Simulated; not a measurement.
# CaPt: one candidate of a structure search, part 3 of 3

Where does this trial cell of CaPt go when cell and atoms are let free?

DFT PBE, scalar-relativistic, plane waves, PAW. The steps go on from the part before.

## Step 4: Final relaxation

The end of the coarse run is the new start.

input.yaml

```yaml
crystal:
  lattice:
    - [3.9680119605, 0.126706264, 0.0]
    - [-0.1573764577, 3.9669139197, 0.0]
    - [0.0, 0.0, 23.8]
  atoms:
    - { symbol: Ca, position: [0.0, 0.0, 0.2941176471] }
    - { symbol: Pt, position: [0.5, 0.5, 0.2941176471] }
  periodic: [true, true, false]
basis:
  ecutwfc: 420
kpoints:
  mp_grid: { grid: [8, 8, 1] }
hamiltonian:
  xc: pbe
scf:
  occupations: { method: gaussian, width: 0.02 }
output:
  forces: true
  stress: true
  eigenvalues: true
relax:
  adjacent_minimum: "off"
  f_tol: 0.01
  max_steps: 80
  cell: { stress_2d_tol: 0.02 }
```

On the command line:

```bash
dft run input.yaml --threads 1 --pin off --max-ram 2048MiB --backend cpu --events-out ev --progress --plain --runs-dir out
```

Log:

```text
Warning: RAYON_NUM_THREADS=1 ignored (pool sized by the plan → 1); use --threads N
Engine: dft, aarch64-unknown-linux-gnu
Pseudopotentials: kind: paw
Pseudopotential: Ca, paw, valence charge 10, recommended cutoff 420 eV (normal), Ca.paw
Pseudopotential: Pt, paw, valence charge 18, recommended cutoff 420 eV (normal), Pt.paw
Functional definition: PBE
  parameter kappa = 0.804
  parameter beta = 0.06672455060314922
  exchange = pbe_x(kappa = kappa, mu = beta*pi^2/3)
  correlation = pbe_c(beta = beta)
Crystal: 2 atoms, lattice volume = 375.105 Å³
Basis set: ecut = 420 eV, 7355 PW (Γ), exchange–correlation on 54×54×320 points (8 copies of the dense FFT grid, shifted against one another)
Bands: 18, of which v1, the nominal top of the filled ones, is band 14 counted from 1 (13 counted from 0)
Symmetry: 8 space group operations
Space group: Cmmm (ITA 65), of the structure as read, at distance tolerance 7.2e-5 Å
k-points: 21 of 64
Non-local potential: Ca, projectors of the file, l = 0: 3, l = 1: 2, l = 2: 2
Non-local potential: Pt, projectors of the file, l = 0: 3, l = 1: 2, l = 2: 2, l = 3: 1
PAW form: soft (Blöchl's): semilocal exchange-correlation on the pseudo side does not see the compensation charge
PAW one-centre angular grid: Ca, 110 points (default); XC on 64 Gauss nodes
PAW one-centre angular grid: Pt, 590 points (default); XC on 64 Gauss nodes
Initial density: superposition of atomic densities (neutral atoms: chi_scale 0, normalization atom), corrected by the library's trained network
Initial wavefunctions: pseudopotential atomic-orbital guess
Functional: x = pbe(κ = 0.804, μ = 0.2195149727645171), c = pbe(β = 0.06672455060314922)
SCF iter   1: F=—  HF=-14340.056583 eV  |F-HF|=—  |Δ(HF+E_count)|=         —  Δρ=1.86e-3  dr2=2.86e-2  ethr=1.77e-3  ⟨swp⟩=17.6  Hψ=3626  notcnv=0
preconditioner: auto → Resta (q_TF=auto, 1.770 Å⁻¹)  ε∞=3.2  [insulator: Δε(μ)=0.773 eV  Ē_g=4.487 eV  σ=0.020 eV  W_gap=1.00  n_scr=40 (ndim 8)  ℏωp=6.6 eV  f_vac=0.803  D(μ)=0.00/eV (n_scr^D=0)  ε∞_Penn≈3.2  vacuum switching on, ρ_ref=1.5e-3 e/Å³]
SCF iter   2: F=—  HF=-14340.054009 eV  |F-HF|=—  |Δ(HF+E_count)|=   2.57e-3  Δρ=1.36e-3  dr2=1.27e-2  ethr=1.02e-4  ⟨swp⟩=4.0  Hψ=975  notcnv=0
SCF iter   3: F=—  HF=-14340.051762 eV  |F-HF|=—  |Δ(HF+E_count)|=   2.25e-3  Δρ=5.86e-4  dr2=3.33e-3  ethr=4.52e-5  ⟨swp⟩=2.7  Hψ=633  notcnv=0
SCF iter   4: F=—  HF=-14340.051105 eV  |F-HF|=—  |Δ(HF+E_count)|=   6.57e-4  Δρ=2.55e-4  dr2=6.47e-4  ethr=1.19e-5  ⟨swp⟩=3.1  Hψ=706  notcnv=0
SCF iter   5: F=—  HF=-14340.051030 eV  |F-HF|=—  |Δ(HF+E_count)|=   7.46e-5  Δρ=4.25e-5  dr2=1.90e-5  ethr=2.31e-6  ⟨swp⟩=3.2  Hψ=741  notcnv=0
SCF iter   6: F=—  HF=-14340.051115 eV  |F-HF|=—  |Δ(HF+E_count)|=   8.51e-5  Δρ=1.05e-5  dr2=9.40e-7  ethr=6.77e-8  ⟨swp⟩=3.1  Hψ=770  notcnv=0
iter 7 did not close the SCF: its close was put off until two iterations running show no level that it waits for move by more than its bar (scf_convergence_deferred on its scf_iter line)
SCF iter   7: F=-14340.051115 eV  HF=-14340.051115 eV  |F-HF|=1.23e-8  |Δ(HF+E_count)|=   3.40e-7  Δρ=3.12e-6  dr2=5.08e-8  ethr=3.57e-10  ⟨swp⟩=9.6  Hψ=2560  notcnv=0
SCF iter   8: F=-14340.051115 eV  HF=-14340.051115 eV  |F-HF|=9.70e-10  |Δ(HF+E_count)|=   3.95e-8  Δρ=3.40e-7  dr2=5.26e-10  ethr=1.81e-10  ⟨swp⟩=3.6  Hψ=1489  notcnv=0
SCF 1 converged in 8 iterations: F = -14340.051115 eV  dr2 = 5.26e-10
relax step   1: F+E_penalty+E_count = -14340.05111500 eV  Δ(F+E_penalty+E_count) = +0.000e0 eV  max|allowed force component| = 3.155e-30 eV/Å  Δτ_max = 0.0000 Å  P = -0.175 N/m  Ω = 375.105 Å³  fix = [c, alpha, beta]  reactions: c -0.000 N/m  (8 SCF iters, dr2 threshold 1.00e-7 eV, accepted)
Crystal: 2 atoms, lattice volume = 373.493 Å³
Basis set: ecut = 420 eV, 7327 PW (Γ), exchange–correlation on 54×54×320 points (8 copies of the dense FFT grid, shifted against one another)
Initial density: handed on by an earlier stage of this run
Initial wavefunctions: those handed on with the density
iter 1 solved again at ethr=2.72e-7 eV; its pass at ethr=3.10e-3 eV (dr2=7.62e-5 eV) is discarded
SCF iter   1: F=—  HF=-14340.052019 eV  |F-HF|=—  |Δ(HF+E_count)|=         —  Δρ=1.38e-4  dr2=1.33e-4  ethr=2.72e-7  ⟨swp⟩=4.4  Hψ=3153  notcnv=0
eigensolver tolerance schedule calibrated: the retry pair's looser diagonalisation under-reported the residual by θ = 0.43 (0.11/decade); ethr = c·dr2/N_el runs at the constant in force after the calibration composes with the one it found (an armed cap, an earlier calibration), c = 9.1e-2
preconditioner: auto → Resta (q_TF=auto, 1.772 Å⁻¹)  ε∞=3.2  [insulator: Δε(μ)=0.733 eV  Ē_g=4.445 eV  σ=0.020 eV  W_gap=1.00  n_scr=32 (ndim 8)  ℏωp=6.7 eV  f_vac=0.800  D(μ)=0.00/eV (n_scr^D=0)  ε∞_Penn≈3.2  vacuum switching on, ρ_ref=1.4e-3 e/Å³]
SCF iter   2: F=—  HF=-14340.051957 eV  |F-HF|=—  |Δ(HF+E_count)|=   6.19e-5  Δρ=8.56e-5  dr2=5.46e-5  ethr=2.72e-7  ⟨swp⟩=2.4  Hψ=585  notcnv=0
SCF iter   3: F=—  HF=-14340.051947 eV  |F-HF|=—  |Δ(HF+E_count)|=   9.71e-6  Δρ=4.11e-5  dr2=1.46e-5  ethr=1.77e-7  ⟨swp⟩=2.6  Hψ=553  notcnv=0
SCF iter   4: F=—  HF=-14340.051943 eV  |F-HF|=—  |Δ(HF+E_count)|=   4.03e-6  Δρ=1.77e-5  dr2=3.42e-6  ethr=4.72e-8  ⟨swp⟩=2.2  Hψ=508  notcnv=0
SCF iter   5: F=—  HF=-14340.051942 eV  |F-HF|=—  |Δ(HF+E_count)|=   1.16e-6  Δρ=4.04e-6  dr2=2.02e-7  ethr=6.48e-10  ⟨swp⟩=7.7  Hψ=2397  notcnv=0
SCF iter   6: F=-14340.051942 eV  HF=-14340.051942 eV  |F-HF|=2.44e-9  |Δ(HF+E_count)|=   5.56e-8  Δρ=7.89e-7  dr2=5.27e-9  ethr=6.48e-10  ⟨swp⟩=6.3  Hψ=1556  notcnv=0
SCF 2 converged in 6 iterations: F = -14340.051942 eV  dr2 = 5.27e-9
relax step   2: F+E_penalty+E_count = -14340.05194180 eV  Δ(F+E_penalty+E_count) = -8.268e-4 eV  max|allowed force component| = 5.049e-29 eV/Å  Δτ_max = 0.0000 Å  P = -0.040 N/m  Ω = 373.493 Å³  energy of the carried Pulay correction = +3.120e-5 eV  fix = [c, alpha, beta]  reactions: c -0.000 N/m  (6 SCF iters, dr2 threshold 2.00e-7 eV, accepted)
Crystal: 2 atoms, lattice volume = 372.867 Å³
Basis set: ecut = 420 eV, 7335 PW (Γ), exchange–correlation on 54×54×320 points (8 copies of the dense FFT grid, shifted against one another)
iter 1 solved again at ethr=9.79e-8 eV; its pass at ethr=3.10e-3 eV (dr2=2.74e-5 eV) is discarded
SCF iter   1: F=—  HF=-14340.052191 eV  |F-HF|=—  |Δ(HF+E_count)|=         —  Δρ=8.78e-5  dr2=4.24e-5  ethr=9.79e-8  ⟨swp⟩=4.5  Hψ=3107  notcnv=0
preconditioner: auto → Resta (q_TF=auto, 1.772 Å⁻¹)  ε∞=3.2  [insulator: Δε(μ)=0.735 eV  Ē_g=4.454 eV  σ=0.020 eV  W_gap=1.00  n_scr=32 (ndim 8)  ℏωp=6.7 eV  f_vac=0.801  D(μ)=0.00/eV (n_scr^D=0)  ε∞_Penn≈3.2  vacuum switching on, ρ_ref=1.4e-3 e/Å³]
SCF iter   2: F=—  HF=-14340.052147 eV  |F-HF|=—  |Δ(HF+E_count)|=   4.39e-5  Δρ=5.11e-5  dr2=1.55e-5  ethr=9.79e-8  ⟨swp⟩=2.2  Hψ=511  notcnv=0
SCF iter   3: F=—  HF=-14340.052144 eV  |F-HF|=—  |Δ(HF+E_count)|=   2.87e-6  Δρ=3.03e-5  dr2=5.46e-6  ethr=5.52e-8  ⟨swp⟩=2.8  Hψ=588  notcnv=0
SCF iter   4: F=—  HF=-14340.052143 eV  |F-HF|=—  |Δ(HF+E_count)|=   1.26e-6  Δρ=4.51e-6  dr2=1.37e-7  ethr=1.95e-8  ⟨swp⟩=3.0  Hψ=662  notcnv=0
SCF iter   5: F=-14340.052143 eV  HF=-14340.052143 eV  |F-HF|=4.57e-9  |Δ(HF+E_count)|=   1.16e-8  Δρ=8.75e-7  dr2=8.42e-9  ethr=1.25e-10  ⟨swp⟩=9.4  Hψ=2082  notcnv=0
SCF 3 converged in 5 iterations: F = -14340.052143 eV  dr2 = 8.42e-9
relax step   3: F+E_penalty+E_count = -14340.05214274 eV  Δ(F+E_penalty+E_count) = -2.009e-4 eV  max|allowed force component| = 2.051e-29 eV/Å  Δτ_max = 0.0000 Å  P = +0.013 N/m  Ω = 372.867 Å³  energy of the carried Pulay correction = +4.332e-5 eV  fix = [c, alpha, beta]  reactions: c +0.000 N/m  (5 SCF iters, dr2 threshold 3.49e-8 eV, accepted)
Crystal: 2 atoms, lattice volume = 373.012 Å³
iter 1 solved again at ethr=3.14e-9 eV; its pass at ethr=3.10e-3 eV (dr2=8.79e-7 eV) is discarded
SCF iter   1: F=—  HF=-14340.052182 eV  |F-HF|=—  |Δ(HF+E_count)|=         —  Δρ=1.58e-5  dr2=1.47e-6  ethr=3.14e-9  ⟨swp⟩=4.2  Hψ=3005  notcnv=0
preconditioner: auto → Resta (q_TF=auto, 1.772 Å⁻¹)  ε∞=3.2  [insulator: Δε(μ)=0.738 eV  Ē_g=4.454 eV  σ=0.020 eV  W_gap=1.00  n_scr=32 (ndim 8)  ℏωp=6.7 eV  f_vac=0.801  D(μ)=0.00/eV (n_scr^D=0)  ε∞_Penn≈3.2  vacuum switching on, ρ_ref=1.4e-3 e/Å³]
SCF iter   2: F=—  HF=-14340.052147 eV  |F-HF|=—  |Δ(HF+E_count)|=   3.50e-5  Δρ=9.42e-6  dr2=5.53e-7  ethr=3.14e-9  ⟨swp⟩=2.4  Hψ=520  notcnv=0
SCF iter   3: F=—  HF=-14340.052147 eV  |F-HF|=—  |Δ(HF+E_count)|=   9.69e-8  Δρ=5.37e-6  dr2=1.78e-7  ethr=1.98e-9  ⟨swp⟩=2.7  Hψ=553  notcnv=0
SCF iter   4: F=—  HF=-14340.052147 eV  |F-HF|=—  |Δ(HF+E_count)|=   4.55e-8  Δρ=9.04e-7  dr2=5.28e-9  ethr=6.34e-10  ⟨swp⟩=3.2  Hψ=656  notcnv=0
SCF iter   5: F=-14340.052147 eV  HF=-14340.052147 eV  |F-HF|=8.95e-10  |Δ(HF+E_count)|=   2.88e-9  Δρ=1.79e-7  dr2=3.37e-10  ethr=5.94e-12  ⟨swp⟩=8.2  Hψ=2006  notcnv=0
SCF 4 converged in 5 iterations: F = -14340.052147 eV  dr2 = 3.37e-10
relax step   4: F+E_penalty+E_count = -14340.05214676 eV  Δ(F+E_penalty+E_count) = -4.024e-6 eV  max|allowed force component| = 4.733e-29 eV/Å  Δτ_max = 0.0000 Å  P = +0.001 N/m  Ω = 373.012 Å³  energy of the carried Pulay correction = +4.050e-5 eV  fix = [c, alpha, beta]  reactions: c +0.000 N/m  (5 SCF iters, dr2 threshold 1.66e-9 eV, accepted)
Initial wavefunctions: pseudopotential atomic-orbital guess (no wavefunctions were taken with the density)
iter 1 solved again at ethr=8.25e-6 eV; its pass at ethr=3.10e-3 eV (dr2=2.31e-3 eV) is discarded
SCF iter   1: F=—  HF=-14340.052011 eV  |F-HF|=—  |Δ(HF+E_count)|=         —  Δρ=5.73e-6  dr2=3.75e-8  ethr=8.25e-6  ⟨swp⟩=4.2  Hψ=4601  notcnv=0
eigensolver tolerance schedule: the retry pair's looser diagonalisation over-reported the residual by 61660.20 of it (diagonalisation noise at an unbounded share of the residual, at the tolerance the schedule requests for it); recorded, not acted on — ethr = c·dr2/N_el stays at c = 1.0e-1
preconditioner: auto → Resta (q_TF=auto, 1.772 Å⁻¹)  ε∞=3.2  [insulator: Δε(μ)=0.737 eV  Ē_g=4.453 eV  σ=0.020 eV  W_gap=1.00  n_scr=32 (ndim 8)  ℏωp=6.7 eV  f_vac=0.801  D(μ)=0.00/eV (n_scr^D=0)  ε∞_Penn≈3.2  vacuum switching on, ρ_ref=1.4e-3 e/Å³]
SCF iter   2: F=—  HF=-14340.052099 eV  |F-HF|=—  |Δ(HF+E_count)|=   8.76e-5  Δρ=3.86e-6  dr2=2.41e-8  ethr=1.34e-10  ⟨swp⟩=7.2  Hψ=1681  notcnv=0
SCF iter   3: F=—  HF=-14340.052101 eV  |F-HF|=—  |Δ(HF+E_count)|=   2.12e-6  Δρ=2.61e-6  dr2=5.58e-9  ethr=8.61e-11  ⟨swp⟩=2.0  Hψ=502  notcnv=0
SCF iter   4: F=—  HF=-14340.052105 eV  |F-HF|=—  |Δ(HF+E_count)|=   4.07e-6  Δρ=9.13e-7  dr2=3.61e-9  ethr=1.99e-11  ⟨swp⟩=3.1  Hψ=807  notcnv=0
SCF iter   5: F=—  HF=-14340.052105 eV  |F-HF|=—  |Δ(HF+E_count)|=   5.79e-7  Δρ=1.65e-7  dr2=7.53e-11  ethr=1.29e-11  ⟨swp⟩=2.7  Hψ=576  notcnv=0
SCF iter   6: F=—  HF=-14340.052106 eV  |F-HF|=—  |Δ(HF+E_count)|=   4.79e-8  Δρ=4.74e-8  dr2=1.03e-11  ethr=1.00e-12  ⟨swp⟩=3.0  Hψ=607  notcnv=0
SCF iter   7: F=—  HF=-14340.052106 eV  |F-HF|=—  |Δ(HF+E_count)|=   1.63e-9  Δρ=2.50e-8  dr2=3.76e-12  ethr=1.00e-12  ⟨swp⟩=11.2  Hψ=2510  notcnv=0
SCF iter   8: F=-14340.052106 eV  HF=-14340.052106 eV  |F-HF|=2.18e-11  |Δ(HF+E_count)|=  3.06e-10  Δρ=4.46e-9  dr2=1.11e-13  ethr=1.00e-12  ⟨swp⟩=6.5  Hψ=1621  notcnv=0
SCF 5 converged in 8 iterations: F = -14340.052106 eV  dr2 = 1.11e-13
relax step   5: F+E_penalty+E_count = -14340.05210555 eV  Δ(F+E_penalty+E_count) = +4.122e-5 eV  max|allowed force component| = 5.049e-29 eV/Å  Δτ_max = 0.0000 Å  P = +0.001 N/m  Ω = 373.012 Å³  fix = [c, alpha, beta]  reactions: c +0.000 N/m  stress off target by 2.74e-3 N/m on what of the cell is left free  SCF on the basis re-selected at this cell (its energy is not comparable with the rows above)  (8 SCF iters)
basis re-selected at this cell: Δ(F+E_penalty+E_count) = +4.122e-5 eV, ΔP = +0.000 N/m vs the last step (what re-selecting the basis moved, of the pressure what is left beyond the Pulay correction that the steps carried, after the strain that the cell walked since its last selection, with what the two solves' SCF thresholds leave and, on support functions, any second-order correction that the steps lacked; it is no measure of the basis error at this ecutwfc). This SCF's stress stands 2.74e-3 N/m from its target on what of the cell is left free (relax.cell.stress_2d_tol is 2.00e-2 N/m) and its largest allowed force component is 5.05e-29 eV/Å (relax.f_tol is 1.00e-2 eV/Å): within both
SCF converged after 8 iterations
Free energy (F): -14340.052106 eV
Harris-Foulkes:  -14340.052106 eV  (|F-HF|=2.18e-11)
Internal energy: -14340.052106 eV  (E = F + TS)
E sigma→0 (E₀):  -14340.052106 eV
Fermi energy:    -4.283464 eV
--- Per-component energies (eV) ---
  E_band       = -840.005273
  E_kinetic    = 921.812524
  E_local      = -27230.498829  (includes V_loc(G=0)·N_el)
  E_nonlocal   = 265.956781
  E_hartree    = 13017.087837
  E_xc         = -399.095589
  E_vxc        = -473.737430  (∫ρ·V_xc dr)
  E_paw        = -10314.535711  (= ΣΔE_a)
  E_vpaw       = -357.714175  (= ΣTr[D̂ρ^β])
  E_aug_tail   = 0.000192  (compensation charges beyond the density's cutoff)
  E_ewald      = 9399.220690
  E_smearing   = -0.000000  (= −TS)
  E_closure    = -0.000000  (closes the sum)
  Σ components = -14340.052106   (vs F -14340.052106, Δ=0.00e0)
--- Forces (eV/Å), atoms counted from 1 ---
  atom   1  Ca     0.00000000    -0.00000000     0.00000000
  atom   2  Pt     0.00000000    -0.00000000     0.00000000
  max |Σ_I F_I| component: 1.01e-28 eV/Å
--- 2D stress c σ (N/m, compression-positive) ---
        0.001094       0.001534      -0.000000
        0.001534       0.001314      -0.000000
       -0.000000      -0.000000       0.000000
  P = ½ c Tr σ = 0.0012 N/m
--- Band table (eV; the first three rows and the last of 21) ---
  k-point 0: bands = ["-100.4622", "-54.8437", "-54.8436", "-54.5543", "-44.5781", "-25.7283", "-25.5380", "-25.5380", "-7.9922", "-6.7906", "-6.2448", "-5.1873", "-5.1859", "-5.1855", "-2.7992", "-0.9421 (-0.9426°)", "0.1611", "0.2559"]
  k-point 1: bands = ["-100.4622", "-54.8442", "-54.8436", "-54.5543", "-44.5768", "-25.7275", "-25.5535", "-25.5411", "-7.7848", "-6.6693", "-6.1510", "-5.2406", "-5.1631", "-5.1523", "-2.7079", "-0.8910 (-0.8913°)", "0.2257", "0.3545"]
  k-point 2: bands = ["-100.4622", "-54.8456", "-54.8434", "-54.5542", "-44.5737", "-25.7258", "-25.5906", "-25.5485", "-7.2184", "-6.3128", "-5.9019", "-5.3624", "-5.1070", "-5.0652", "-2.4983", "-1.0141 (-1.0142°)", "-0.5486", "0.3153"]
  k-point 20: bands = ["-100.4622", "-54.8465", "-54.8464", "-54.5539", "-44.5698", "-25.7154", "-25.6015", "-25.6015", "-6.2318", "-5.7200", "-5.7198", "-5.6871", "-4.9405", "-4.7034", "-1.6193", "-1.6184", "-0.1241", "0.3901"]
  ° read free of the cell's end (the report's vacuum.weakly_bound_levels)
--- Relaxed structure (4 steps of the walk, 4 accepted, 1 SCFs on fresh bases) ---
  F+E_penalty+E_count = -14340.05210555 eV   max|allowed force component| = 5.049e-29 eV/Å   (the final SCF, on the basis selected at the relaxed cell)
  cell:  # Å, volume = 373.0119 Å³
    - [3.9563561732465584, 0.14147229903890637, 6.809807706478077e-83]
    - [-0.14181470463143442, 3.9563439145923356, -6.241859840281329e-84]
    - [4.0912746231286963e-82, -2.121781191508943e-83, 23.8]
  atoms:
    - { symbol: Ca, position: [-1.5024316073152197e-38, -3.788156548154181e-37, 0.2941176471] }
    - { symbol: Pt, position: [0.5000000000000001, 0.5, 0.2941176471] }
```

Run time: 45 s. Hardware: 1 thread of Arm Neoverse V2, shared host; peak memory 0.53 GiB.

The steps of the relaxation:

| step | energy from step 1 (eV/cell) | largest force component (eV/Å) | area (Å²) |
| --- | --- | --- | --- |
| 1 | 0.0000 | 0.0000 | 15.761 |
| 2 | -0.0008 | 0.0000 | 15.693 |
| 3 | -0.0010 | 0.0000 | 15.667 |
| 4 | -0.0010 | 0.0000 | 15.673 |
| 5 | -0.0010 | 0.0000 | 15.673 |

Step 1 is the start. The plane-wave basis is chosen anew at step 5, where the geometry repeats and the energy can jump.

|  | before | after |
| --- | --- | --- |
| a (Å) | 3.970 | 3.959 |
| b (Å) | 3.970 | 3.959 |
| γ (°) | 90.4 | 90.0 |
| area (Å²/atom) | 7.88 | 7.84 |
| thickness between outermost nuclei (Å) | 0.00 | 0.00 |
| shortest distance (Å) | 2.796 | 2.799 |
| layer group | cmmm (No. 47) | p4/mmm (No. 61) |

## Step 5: Changed: mp_grid.grid [4, 4, 1]

input.yaml

```yaml
crystal:
  lattice:
    - [3.9563561732, 0.141472299, 0.0]
    - [-0.1418147046, 3.9563439146, 0.0]
    - [0.0, 0.0, 23.8]
  atoms:
    - { symbol: Ca, position: [0.0, 0.0, 0.2941176471] }
    - { symbol: Pt, position: [0.5, 0.5, 0.2941176471] }
  periodic: [true, true, false]
basis:
  ecutwfc: 420
kpoints:
  mp_grid: { grid: [4, 4, 1] }
hamiltonian:
  xc: pbe
scf:
  occupations: { method: gaussian, width: 0.02 }
output:
  forces: true
  eigenvalues: true
  stress: true
```

On the command line:

```bash
dft run input.yaml --threads 1 --pin off --max-ram 2048MiB --backend cpu --events-out ev --progress --plain --runs-dir out
```

Log, shortened:

```text
Warning: RAYON_NUM_THREADS=1 ignored (pool sized by the plan → 1); use --threads N
[...]
[... 4 set-up lines as earlier in the session ...]
[...]
Crystal: 2 atoms, lattice volume = 373.012 Å³
[...]
        0.172554       0.001535       0.000000
        0.001535       0.172774       0.000000
        0.000000       0.000000       0.000000
  P = ½ c Tr σ = 0.1727 N/m
--- Band table (eV; the first three rows and the last of 7) ---
  k-point 0: bands = ["-100.3992", "-54.7775", "-54.7774", "-54.5026", "-44.5906", "-25.7427", "-25.5497", "-25.5497", "-7.9756", "-6.7512", "-6.2046", "-5.1510", "-5.1437", "-5.1434", "-2.7944", "-0.9396 (-0.9401°)", "0.1625", "0.2547"]
[...]
  ° read free of the cell's end (the report's vacuum.weakly_bound_levels)
```

It took 3.4 s on 1 thread of Arm Neoverse V2, shared host; peak memory 0.43 GiB.

| run | ending | energy change | gap (eV) | force (eV/Å) | cycles | time |
| --- | --- | --- | --- | --- | --- | --- |
| step 4 | converged | 0 | 0.74 | 0.00 | - | 45 s |
| variant | converged | +37.4 meV/atom | 0.71 | 0.00 | 7 | 3.4 s |

Changing the k-point mesh moves the energy by +37.4 meV/atom, and the gap on the mesh goes from 0.74 to 0.71 eV. Sampling errors of the energy have no fixed sign. A gap read on a mesh depends on which points the mesh holds, and a coarse mesh shifts the density too. The variant is not converged in its settings.

## Step 6: Results

What follows sums up all 3 parts. Changes of volume or cell count from the first structure of part 1.

| quantity | value |
| --- | --- |
| symmetry at the end (tolerance 0.02 Å) | layer group p4/mmm (No. 61) |
| relaxed cell | a = 3.959 Å, b = 3.959 Å, γ = 90.0° |
| area | 7.84 Å²/atom |
| thickness between outermost nuclei | 0.00 Å |
| energy over the elements | -0.09 eV/atom |
| gap on the mesh | 0.74 eV |

**Reading.** The symmetry goes from layer group cmmm (No. 47) to layer group p4/mmm (No. 61), and the area per atom shrinks by 8.5 % from the first guess. It lies below the elements, which doesn't yet make it stable: competing phases were not computed in this session. No finished test with a distortion of lower symmetry is shown, so the end may be a saddle point. Spin-orbit coupling is left out, which matters for the bands of Pt.
